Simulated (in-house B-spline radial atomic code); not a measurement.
# Fr: excited configurations

How much energy does it take to promote electrons of Fr to other shells? Each configuration is solved by itself and compared with the reference.

The numbers are computed with in-house B-spline radial atomic code version 1 (non-relativistic Hartree-Fock, average of configuration, point nucleus, basis-set limit), except any that are marked as measured or tabulated.

### 1 Starting point

* element: francium (Z = 87)
* charge: 0
* electrons: 87
* configuration: [Rn] 7s1
* Hamiltonian: non-relativistic
* nucleus: point

The outer shells:

[Rn] 7s1
```
[Rn] core
7s [↑ ]
```

The boxes draw the filling by Hund's rule, which heavy ions in jj coupling don't follow; these runs average over all states of the configuration.

Settings of the run:

```ini
Z = 87
electrons = 87.0
configuration = [Rn] 7s1
hamiltonian = nr
method = hf
spin_polarised = False
```

This reference run was done before. Its total energy is -22475.858712 hartree, and its levels are (the highest eight at most):

| orbital | occupation | energy (eV) | <r> (bohr) |
| --- | --- | --- | --- |
| 4d | 10 | -619.04 | 0.3931 |
| 4f | 14 | -306.23 | 0.3889 |
| 5s | 2 | -206.15 | 0.8409 |
| 5p | 6 | -158.76 | 0.8865 |
| 5d | 10 | -76.417 | 1.021 |
| 6s | 2 | -30.675 | 2.017 |
| 6p | 6 | -17.103 | 2.318 |
| 7s | 1 | -3.209 | 6.630 |

### 2 Run with [Xe] 4f14 5d10 5g1 6s1 6p6 9g1

Settings of the run:

```ini
Z = 87
electrons = 87.0
configuration = [Xe] 4f14 5d10 5g1 6s1 6p6 9g1
hamiltonian = nr
method = hf
spin_polarised = False
```

Results of the run (chosen fields of its result record, rounded):

```text
{
  "status": "converged",
  "warnings": ["9g reaches the box edge"],
  "scf [iteration, energy, orbital gradient]": [
    [1, -22471.2802037, 1.21],
    [2, -22473.6518612, 0.243],
    [3, -22474.5257108, 0.041],
    [4, -22474.5565318, 0.0125],
    [5, -22474.5600618, 0.00389],
    [6, -22474.560735, 0.00118],
    [7, -22474.5609298, 0.000102],
    [8, -22474.5610292, 3.41e-05],
    [9, -22474.5610595, 2.62e-05],
    [10, -22474.561075, 3.38e-06],
    [11, -22474.5610753, 2.21e-06],
    [12, -22474.5610755, 2.89e-07]
  ],
  "energy [hartree]": {"total": -22474.5610755, "kinetic": 22474.5610685, "nuclear": -53347.2287275, "coulomb": 8791.76793396, "exact_exchange": -393.661350454},
  "orbitals [hartree, bohr; first row names the columns]": [
    ["name", "occ", "eps", "<r>"],
    ["1s", 2.0, -3309.6619, 0.017388],
    ["2s", 2.0, -572.735, 0.072908],
    ["2p", 6.0, -552.21777, 0.061589],
    ["3s", 2.0, -143.61995, 0.1822],
    ["3p", 6.0, -133.71026, 0.17327],
    ["3d", 10.0, -115.44093, 0.15073],
    ["4s", 2.0, -36.125747, 0.39221],
    ["4p", 6.0, -31.60443, 0.3933],
    ["4d", 10.0, -23.263146, 0.39307],
    ["5s", 2.0, -8.0767575, 0.84174],
    ["5p", 6.0, -6.341337, 0.88537],
    ["4f", 14.0, -11.767672, 0.38882],
    ["5d", 10.0, -3.3117673, 1.0177],
    ["5g", 1.0, -0.067254045, 13.743],
    ["6s", 1.0, -1.6043734, 1.9615],
    ["6p", 6.0, -1.0314127, 2.2254],
    ["9g", 1.0, -0.0070337599, 99.21]
  ],
  "sum_r [bohr^k]": {"-1": 613.1865, "1": 161.4196, "2": 11255.32},
  "energy_minus_base [hartree]": 1.29763615
}
```

Wall time 1.3 s (1 thread, shared host).

energy_minus_base is the energy less that of the reference run.

### 3 [Kr] 4d10 4f14 5s2 5p5 5d10 6s2 6p5 6f1 7s1 9s1

Settings of the run:

```ini
Z = 87
electrons = 87.0
configuration = [Kr] 4d10 4f14 5s2 5p5 5d10 6s2 6p5 6f1 7s1 9s1
hamiltonian = nr
method = hf
spin_polarised = False
```

Main fields:

```text
{
  "status": "converged",
  "scf [iteration, energy, orbital gradient]": [
    [1, -22465.0616444, 1.21],
    [2, -22468.0753832, 0.319],
    [3, -22469.3678095, 0.0817],
    [4, -22469.4235306, 0.0295],
    [5, -22469.4319955, 0.00661],
    [6, -22469.4329337, 0.00253],
    [7, -22469.4331292, 0.0014],
    [8, -22469.4332098, 0.000195],
    [9, -22469.4332118, 0.000125],
    [10, -22469.4332121, 6.34e-05],
    [11, -22469.4332122, 1.1e-05],
    [12, -22469.4332122, 1.24e-06],
    [13, -22469.4332122, 2.76e-07]
  ],
  "energy [hartree]": {"total": -22469.4332122, "kinetic": 22469.4332057, "nuclear": -53306.3177683, "coulomb": 8759.4339764, "exact_exchange": -391.982625988},
  "orbitals [hartree, bohr; first row names the columns]": [
    ["name", "occ", "eps", "<r>"],
    ["1s", 2.0, -3310.1349, 0.017388],
    ["2s", 2.0, -573.18347, 0.072907],
    ["2p", 6.0, -552.66722, 0.061589],
    ["3s", 2.0, -144.05345, 0.18219],
    ["3p", 6.0, -134.14002, 0.17327],
    ["3d", 10.0, -115.87585, 0.15072],
    ["4s", 2.0, -36.54196, 0.39207],
    ["4p", 6.0, -32.01256, 0.39364],
    ["4d", 10.0, -23.678467, 0.39284],
    ["4f", 14.0, -12.183608, 0.38833],
    ["5s", 2.0, -8.3308723, 0.83549],
    ["5p", 5.0, -6.3972361, 0.85833],
    ["5d", 10.0, -3.5631053, 1.0039],
    ["6s", 2.0, -1.6733537, 1.8908],
    ["6p", 5.0, -1.4049303, 2.1293],
    ["6f", 1.0, -0.068073981, 9.6358],
    ["7s", 1.0, -0.36385038, 4.4339],
    ["9s", 1.0, -0.039632494, 20.126]
  ],
  "sum_r [bohr^k]": {"-1": 612.7163, "1": 80.59869, "2": 630.4843},
  "energy_minus_base [hartree]": 6.42549941
}
```

It took 1.1 s on 1 thread, shared host.

### 4 Configuration [Xe] 4f14 5d10 6s2 6p4 7s2 7f1

Settings of the run:

```ini
Z = 87
electrons = 87.0
configuration = [Xe] 4f14 5d10 6s2 6p4 7s2 7f1
hamiltonian = nr
method = hf
spin_polarised = False
```

Main fields:

```text
{
  "status": "converged",
  "scf [iteration, energy, orbital gradient]": [
    [1, -22471.4783547, 1.21],
    [2, -22473.8077611, 0.242],
    [3, -22474.693101, 0.0408],
    [4, -22474.7226072, 0.0125],
    [5, -22474.7217331, 0.00389],
    [6, -22474.7222268, 0.00129],
    [7, -22474.7223045, 0.000524],
    [8, -22474.722326, 0.000119],
    [9, -22474.7223283, 6.64e-05],
    [10, -22474.722329, 8.06e-06],
    [11, -22474.722329, 1.79e-06],
    [12, -22474.722329, 1.83e-07]
  ],
  "energy [hartree]": {"total": -22474.722329, "kinetic": 22474.7223342, "nuclear": -53351.3802665, "coulomb": 8795.52828739, "exact_exchange": -393.592684087},
  "orbitals [hartree, bohr; first row names the columns]": [
    ["name", "occ", "eps", "<r>"],
    ["1s", 2.0, -3309.6226, 0.017388],
    ["2s", 2.0, -572.69482, 0.072907],
    ["2p", 6.0, -552.1762, 0.061589],
    ["3s", 2.0, -143.57896, 0.1822],
    ["3p", 6.0, -133.66662, 0.17327],
    ["3d", 10.0, -115.39772, 0.15073],
    ["4s", 2.0, -36.085696, 0.39216],
    ["4p", 6.0, -31.559717, 0.39332],
    ["4d", 10.0, -23.219, 0.39307],
    ["5s", 2.0, -8.0401624, 0.84049],
    ["5p", 6.0, -6.2946406, 0.88708],
    ["4f", 14.0, -11.723626, 0.38881],
    ["5d", 10.0, -3.2678172, 1.0175],
    ["6s", 2.0, -1.478843, 1.935],
    ["6p", 4.0, -1.0054944, 2.1857],
    ["7s", 2.0, -0.29410739, 4.8196],
    ["7f", 1.0, -0.015106811, 40.903]
  ],
  "sum_r [bohr^k]": {"-1": 613.2343, "1": 96.31347, "2": 2120.294},
  "energy_minus_base [hartree]": 1.1363826
}
```

Run time: 0.97 s. Hardware: 1 thread, shared host.

### 5 [Xe] 4f14 5d9 6s1 6p6 6f1 7s1 8f1

Settings of the run:

```ini
Z = 87
electrons = 87.0
configuration = [Xe] 4f14 5d9 6s1 6p6 6f1 7s1 8f1
hamiltonian = nr
method = hf
spin_polarised = False
```

Main fields:

```text
{
  "status": "converged",
  "scf [iteration, energy, orbital gradient]": [
    [1, -22467.3374501, 1.21],
    [2, -22470.5205059, 0.357],
    [3, -22471.7776676, 0.0548],
    [4, -22471.8479022, 0.0292],
    [5, -22471.8662249, 0.00746],
    [6, -22471.8993898, 0.00621],
    [7, -22471.8850163, 0.00488],
    [8, -22471.8690866, 0.00366],
    [9, -22471.8801799, 0.003],
    [10, -22471.8697033, 0.00167],
    [11, -22471.8701405, 0.00108],
    [12, -22471.869722, 0.000299],
    [13, -22471.8697187, 0.00026],
    [14, -22471.8697058, 9.26e-05],
    [15, -22471.8697044, 1.91e-06],
    [16, -22471.8697044, 5.99e-06],
    [17, -22471.8697044, 7.25e-07]
  ],
  "energy [hartree]": {"total": -22471.8697044, "kinetic": 22471.8695608, "nuclear": -53310.8810732, "coulomb": 8759.4897799, "exact_exchange": -392.347971914},
  "orbitals [hartree, bohr; first row names the columns]": [
    ["name", "occ", "eps", "<r>"],
    ["1s", 2.0, -3310.0872, 0.017388],
    ["2s", 2.0, -573.16547, 0.072907],
    ["2p", 6.0, -552.64814, 0.061589],
    ["3s", 2.0, -144.04011, 0.1822],
    ["3p", 6.0, -134.13105, 0.17326],
    ["3d", 10.0, -115.86226, 0.15073],
    ["4s", 2.0, -36.534622, 0.39214],
    ["4p", 6.0, -32.012119, 0.39321],
    ["4d", 10.0, -23.666465, 0.39333],
    ["5s", 2.0, -8.4126047, 0.83739],
    ["5p", 6.0, -6.654969, 0.8794],
    ["4f", 14.0, -12.173499, 0.38849],
    ["5d", 9.0, -3.6271554, 1.0037],
    ["6s", 1.0, -1.7112395, 1.8337],
    ["6p", 6.0, -1.1553311, 2.1181],
    ["6f", 1.0, -0.093361947, 9.1583],
    ["7s", 1.0, -0.45598125, 4.4373],
    ["8f", 1.0, -0.017006667, 40.471]
  ],
  "sum_r [bohr^k]": {"-1": 612.7687, "1": 100.5704, "2": 1986.37},
  "energy_minus_base [hartree]": 3.98900722
}
```

Wall time 2 s (1 thread, shared host).

### 6 Run with [Kr] 4d10 4f14 5s2 5p5 5d10 6s1 6p6 7s1 8f1 8g1

Settings of the run:

```ini
Z = 87
electrons = 87.0
configuration = [Kr] 4d10 4f14 5s2 5p5 5d10 6s1 6p6 7s1 8f1 8g1
hamiltonian = nr
method = hf
spin_polarised = False
```

Main fields:

```text
{
  "status": "converged",
  "scf [iteration, energy, orbital gradient]": [
    [1, -22464.1573074, 1.21],
    [2, -22467.5113439, 0.369],
    [3, -22468.7148202, 0.052],
    [4, -22468.7771074, 0.0295],
    [5, -22468.786266, 0.00833],
    [6, -22468.7875892, 0.00555],
    [7, -22468.7879287, 0.00226],
    [8, -22468.7879624, 0.000322],
    [9, -22468.7879635, 6.31e-05],
    [10, -22468.7879636, 9.19e-06],
    [11, -22468.7879636, 8.24e-06],
    [12, -22468.7879636, 4.64e-07]
  ],
  "energy [hartree]": {"total": -22468.7879636, "kinetic": 22468.7880262, "nuclear": -53292.243287, "coulomb": 8746.44675647, "exact_exchange": -391.779459237},
  "orbitals [hartree, bohr; first row names the columns]": [
    ["name", "occ", "eps", "<r>"],
    ["1s", 2.0, -3310.2895, 0.017388],
    ["2s", 2.0, -573.33756, 0.072907],
    ["2p", 6.0, -552.82255, 0.061589],
    ["3s", 2.0, -144.20759, 0.1822],
    ["3p", 6.0, -134.29623, 0.17327],
    ["3d", 10.0, -116.03195, 0.15072],
    ["4s", 2.0, -36.694385, 0.39211],
    ["4p", 6.0, -32.168643, 0.39356],
    ["4d", 10.0, -23.834391, 0.39283],
    ["4f", 14.0, -12.339432, 0.38831],
    ["5s", 2.0, -8.4771057, 0.83659],
    ["5p", 5.0, -6.8011907, 0.88445],
    ["5d", 10.0, -3.7137243, 1.0025],
    ["6s", 1.0, -1.797138, 1.8267],
    ["6p", 6.0, -1.2407682, 2.1057],
    ["7s", 1.0, -0.5361931, 4.3933],
    ["8f", 1.0, -0.037537929, 24.981],
    ["8g", 1.0, -0.0098143924, 67.34]
  ],
  "sum_r [bohr^k]": {"-1": 612.5545, "1": 143.2672, "2": 5867.887},
  "energy_minus_base [hartree]": 7.07074801
}
```

Wall time 1.5 s (1 thread, shared host).

### 7 Run with [Xe] 4f14 5d9 5g1 6s2 6p5 6d1 7s1

Settings of the run:

```ini
Z = 87
electrons = 87.0
configuration = [Xe] 4f14 5d9 5g1 6s2 6p5 6d1 7s1
hamiltonian = nr
method = hf
spin_polarised = False
```

Main fields:

```text
{
  "status": "converged",
  "scf [iteration, energy, orbital gradient]": [
    [1, -22468.3076585, 1.21],
    [2, -22471.3154999, 0.268],
    [3, -22472.6133666, 0.0417],
    [4, -22472.6657525, 0.0123],
    [5, -22472.6702463, 0.00356],
    [6, -22472.6708505, 0.00139],
    [7, -22472.6708826, 0.000201],
    [8, -22472.6708839, 3.64e-05],
    [9, -22472.6708839, 2.12e-06],
    [10, -22472.6708839, 8.11e-08]
  ],
  "energy [hartree]": {"total": -22472.670884, "kinetic": 22472.6708867, "nuclear": -53331.0557707, "coulomb": 8778.34188679, "exact_exchange": -392.627886755},
  "orbitals [hartree, bohr; first row names the columns]": [
    ["name", "occ", "eps", "<r>"],
    ["1s", 2.0, -3309.8613, 0.017388],
    ["2s", 2.0, -572.93933, 0.072907],
    ["2p", 6.0, -552.42082, 0.061589],
    ["3s", 2.0, -143.81509, 0.18219],
    ["3p", 6.0, -133.90396, 0.17326],
    ["3d", 10.0, -115.63525, 0.15073],
    ["4s", 2.0, -36.311653, 0.3921],
    ["4p", 6.0, -31.785783, 0.39324],
    ["4d", 10.0, -23.440756, 0.39334],
    ["5s", 2.0, -8.1975832, 0.83634],
    ["5p", 6.0, -6.4328343, 0.88117],
    ["4f", 14.0, -11.947585, 0.38852],
    ["5d", 9.0, -3.4083922, 1.0046],
    ["5g", 1.0, -0.020004003, 27.485],
    ["6s", 2.0, -1.5203943, 1.9109],
    ["6p", 5.0, -1.0070926, 2.1464],
    ["6d", 1.0, -0.36380737, 3.172],
    ["7s", 1.0, -0.28473496, 4.8813]
  ],
  "sum_r [bohr^k]": {"-1": 613.0006, "1": 82.07065, "2": 919.4026},
  "energy_minus_base [hartree]": 3.18782766
}
```

Wall time 1 s (1 thread, shared host).

Radial density 4πr²n(r) and radial functions P(r) = rR(r):

| r (bohr) | 4πr²n | 6p | 6d | 7s |
| --- | --- | --- | --- | --- |
| 0.00274 | 27.79 | 0.0040 | 0.0000 | 0.0194 |
| 0.00476 | 59.13 | 0.0111 | 0.0002 | 0.0278 |
| 0.00825 | 97.94 | 0.0284 | 0.0010 | 0.0331 |
| 0.0143 | 112.1 | 0.0648 | 0.0043 | 0.0249 |
| 0.0248 | 105.1 | 0.1173 | 0.0168 | -0.0095 |
| 0.0431 | 150.0 | 0.1259 | 0.0523 | -0.0514 |
| 0.0747 | 142.0 | -0.0270 | 0.1086 | -0.0167 |
| 0.130 | 152.9 | -0.1897 | 0.0856 | 0.0750 |
| 0.225 | 96.72 | 0.1208 | -0.1126 | -0.0383 |
| 0.390 | 98.85 | 0.1588 | -0.1023 | -0.0581 |
| 0.676 | 31.81 | -0.4184 | 0.2527 | 0.1602 |
| 1.17 | 14.37 | 0.2264 | 0.0503 | -0.1585 |
| 2.04 | 5.254 | 0.8045 | -0.5442 | -0.1116 |
| 3.53 | 0.9898 | 0.2889 | -0.5346 | 0.4646 |
| 6.12 | 0.1820 | 0.0184 | -0.1581 | 0.3939 |
| 10.6 | 0.005764 | 0.0002 | -0.0088 | 0.0516 |
| 18.4 | 0.03276 | 0.0000 | 0.0000 | 0.0004 |
| 32.0 | 0.03588 | 0.0000 | 0.0000 | 0.0000 |
| 55.5 | 0.0007296 | 0.0000 | 0.0000 | 0.0000 |
| 96.2 | 1.515e-08 | 0.0000 | 0.0000 | 0.0000 |

On the record's full grid the radial density has clear maxima near r = 0.014, 0.057, 0.13, 0.30, 24 bohr.

X-ray form factor of the spherical density:

| sinθ/λ (1/Å) | f (electrons) |
| --- | --- |
| 0 | 87.000 |
| 0.1 | 80.668 |
| 0.2 | 72.106 |
| 0.3 | 64.313 |
| 0.4 | 57.716 |
| 0.6 | 46.759 |
| 0.8 | 38.468 |
| 1 | 32.265 |
| 1.4 | 23.018 |
| 1.8 | 17.244 |
| 2.5 | 12.707 |
| 4 | 6.961 |
| 6 | 4.124 |

### 8 The excitation energies

| net move | configuration | energy above the reference (eV) | largest <r> (bohr) |
| --- | --- | --- | --- |
| 2×6p → 7f, 7s | [Xe] 4f14 5d10 6s2 6p4 7s2 7f1 | 30.923 | 40.9 |
| 6s, 7s → 5g, 9g | [Xe] 4f14 5d10 5g1 6s1 6p6 9g1 | 35.310 | 99.2 |
| 5d, 6p → 5g, 6d | [Xe] 4f14 5d9 5g1 6s2 6p5 6d1 7s1 | 86.745 | 27.5 |
| 5d, 6s → 6f, 8f | [Xe] 4f14 5d9 6s1 6p6 6f1 7s1 8f1 | 108.55 | 40.5 |
| 5p, 6p → 6f, 9s | [Kr] 4d10 4f14 5s2 5p5 5d10 6s2 6p5 6f1 7s1 9s1 | 174.85 | 20.1 |
| 5p, 6s → 8f, 8g | [Kr] 4d10 4f14 5s2 5p5 5d10 6s1 6p6 7s1 8f1 8g1 | 192.40 | 67.3 |

At the bottom stands 2×6p → 7f, 7s (30.923 eV), at the top 5p, 6s → 8f, 8g (192.40 eV). Koopmans' estimate of the ionisation threshold is 3.209 eV; 6 configurations exceed it by over 2 % and could autoionise. Two partly filled shells share a symmetry and can mix in the average, which may lower the energy, for: 6s, 7s → 5g, 9g; 5d, 6p → 5g, 6d; 5d, 6s → 6f, 8f; 5p, 6p → 6f, 9s; 5p, 6s → 8f, 8g. These are averages over configurations, without correlation, not spectroscopic levels.
